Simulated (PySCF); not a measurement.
# UMP2/STO-6G run of CaBr (SMILES [Ca][Br])

Aim: the vertical doublet–quartet gap of CaBr at UMP2/STO-6G, from 2 runs. 

Program for the calculation: PySCF 2.14.0.

4 further runs of the same task are left out: 4 set aside as unsound or not needed.

### 1 Starting point

CaBr has 2 atoms, charge 0, and is taken as a doublet. As SMILES, `[Ca][Br]`. The shape is that of a PBE0-D4/def2-TZVP optimisation.

Bond lengths: Ca1–Br2 2.596 Å.

### 2 A single-point energy at UMP2/STO-6G

input.py reads:

```python
from pyscf import gto, scf, mp

mol = gto.M(
    atom='''
Ca     0.000000     0.000000     0.035092
Br     0.000000     0.000000     4.940009
''',
    verbose=3,
    unit='bohr',
    basis='sto-6g',
    max_memory=1860,
    spin=1,
)

myscf = scf.UHF(mol)
myscf.conv_tol = 1e-10
myscf.kernel()
if not myscf.converged:
    myscf = myscf.newton().run(myscf.mo_coeff, myscf.mo_occ)

pt = mp.MP2(myscf, frozen=14).run()
etot = pt.e_tot
print('Final energy', etot)
```

The run is started by

```console
$ OMP_NUM_THREADS=1 python input.py
```

The program printed:

```text
converged SCF energy = -3234.25281555166  <S^2> = 0.75297597  2S+1 = 2.0029738
E(UMP2) = -3234.2663193013  E_corr = -0.0135037496414371
E(SCS-UMP2) = -3234.26626392099  E_corr = -0.0134483693312601
Final energy -3234.266319301304
```

It took 1.6 s on 1 thread of Arm Neoverse V1, shared host; peak memory 0.12 GiB.

### 3 The quartet, same level

input.py reads:

```python
from pyscf import gto, scf, mp

system = gto.M(
    atom='''
Ca     0.000000     0.000000     0.035092
Br     0.000000     0.000000     4.940009
''',
    verbose=4,
    unit='bohr',
    spin=3,
    max_memory=1860,
    charge=0,
    basis='sto-6g',
)

hf = scf.UHF(system)
hf.conv_tol = 1e-10
hf.kernel()
if not hf.converged:
    hf = hf.newton().run(hf.mo_coeff, hf.mo_occ)

pt = mp.MP2(hf, frozen=14).run()
energy = pt.e_tot
print('Final energy', energy)
```

The run is started by

```console
$ OMP_NUM_THREADS=1 python input.py
```

The program printed:

```text
PySCF version 2.14.0

[INPUT] num. atoms = 2
[INPUT] num. electrons = 55
[INPUT] charge = 0
[INPUT] spin (= nelec alpha-beta = 2S) = 3
[INPUT] symmetry False subgroup None
[INPUT] Mole.unit = bohr
[INPUT] Symbol           X                Y                Z      unit          X                Y                Z       unit  Magmom
[INPUT]  1 Ca     0.000000000000   0.000000000000   0.018569886686 AA    0.000000000000   0.000000000000   0.035092000000 Bohr   0.0
[INPUT]  2 Br     0.000000000000   0.000000000000   2.614140184540 AA    0.000000000000   0.000000000000   4.940009000000 Bohr   0.0

nuclear repulsion = 142.713933793375
number of shells = 15
number of NR pGTOs = 186
number of NR cGTOs = 31
basis = sto-6g
ecp = {}

******** <class 'pyscf.scf.uhf.UHF'> ********
method = UHF
initial guess = minao
damping factor = 0
level_shift factor = 0
DIIS = <class 'pyscf.scf.diis.CDIIS'>
diis_start_cycle = 1
diis_space = 8
diis_damp = 0
SCF conv_tol = 1e-10
SCF conv_tol_grad = None
SCF max_cycles = 50
direct_scf = True
direct_scf_tol = 1e-13
number electrons alpha = 29  beta = 26
Set gradient conv threshold to 1e-05
init E= -3230.72376980845

[... the frontier-level lines of each cycle are left out ...]



cycle= 1 E= -3234.06289069307  delta_E= -3.34  |g|= 0.0948  |ddm|= 2.26
cycle= 2 E= -3234.07008173844  delta_E= -0.00719  |g|= 0.0184  |ddm|= 0.203
cycle= 3 E= -3234.07095250207  delta_E= -0.000871  |g|= 0.00619  |ddm|= 0.0964
cycle= 4 E= -3234.0711222774  delta_E= -0.00017  |g|= 0.00258  |ddm|= 0.0537
cycle= 5 E= -3234.07117755524  delta_E= -5.53e-05  |g|= 0.00238  |ddm|= 0.0237
cycle= 6 E= -3234.07125432699  delta_E= -7.68e-05  |g|= 0.0023  |ddm|= 0.0335
cycle= 7 E= -3234.07206334268  delta_E= -0.000809  |g|= 0.0015  |ddm|= 0.576
cycle= 8 E= -3234.07207640007  delta_E= -1.31e-05  |g|= 0.00111  |ddm|= 0.047
cycle= 9 E= -3234.07208083988  delta_E= -4.44e-06  |g|= 9.4e-05  |ddm|= 0.0392
cycle= 10 E= -3234.07208084704  delta_E= -7.16e-09  |g|= 1.27e-05  |ddm|= 0.00113
cycle= 11 E= -3234.07208085008  delta_E= -3.04e-09  |g|= 3.64e-06  |ddm|= 0.0013
cycle= 12 E= -3234.07208085011  delta_E= -2.73e-11  |g|= 7.84e-07  |ddm|= 0.000109
Extra cycle  E= -3234.07208085011  delta_E= -1.82e-12  |g|= 1.94e-07  |ddm|= 1.35e-06
converged SCF energy = -3234.07208085011  <S^2> = 3.7505398  2S+1 = 4.0002699

******** <class 'pyscf.mp.ump2.UMP2'> ********
nocc = (np.int64(15), np.int64(12)), nmo = (17, 17)
frozen orbitals 14
E(UMP2) = -3234.07690775298  E_corr = -0.0048269028758484
E(SCS-UMP2) = -3234.07693776827  E_corr = -0.0048569181628113
E_corr(same-spin) = -0.0010792676402386
E_corr(oppo-spin) = -0.0037476352356098
Final energy -3234.076907752984
```

Wall time 1.6 s (1 thread of Arm Neoverse V1, shared host); peak memory 0.12 GiB.

### 4 Outcome

At UMP2/STO-6G, 14 core orbitals frozen:

| quantity | value |
| --- | --- |
| doublet: total energy | -3234.26632 Eh |
| doublet: dipole moment (Hartree–Fock density) | 4.34 D |
| doublet: HOMO energy (Hartree–Fock orbitals) (highest over α and β) | -4.78 eV |
| doublet: LUMO energy (Hartree–Fock orbitals) (lowest over α and β) | 3.04 eV |
| doublet: correlation energy (14 core orbitals frozen) | -13.5 mEh |
| doublet: ⟨S²⟩ of the reference determinant | 0.753 |
| quartet: total energy | -3234.07691 Eh |
| quartet: dipole moment (Hartree–Fock density) | 3.40 D |
| quartet: HOMO energy (Hartree–Fock orbitals) (highest over α and β) | -1.03 eV |
| quartet: LUMO energy (Hartree–Fock orbitals) (lowest over α and β) | 0.42 eV |
| quartet: correlation energy (14 core orbitals frozen) | -4.8 mEh |
| quartet: ⟨S²⟩ of the reference determinant | 3.751 |
| vertical energy of the quartet above the doublet | 5.154 eV |

What this shows: At this shape the quartet lies 5.15 eV (497 kJ/mol) above the doublet. In a minimal basis such a difference can be off by several eV, whatever the method.
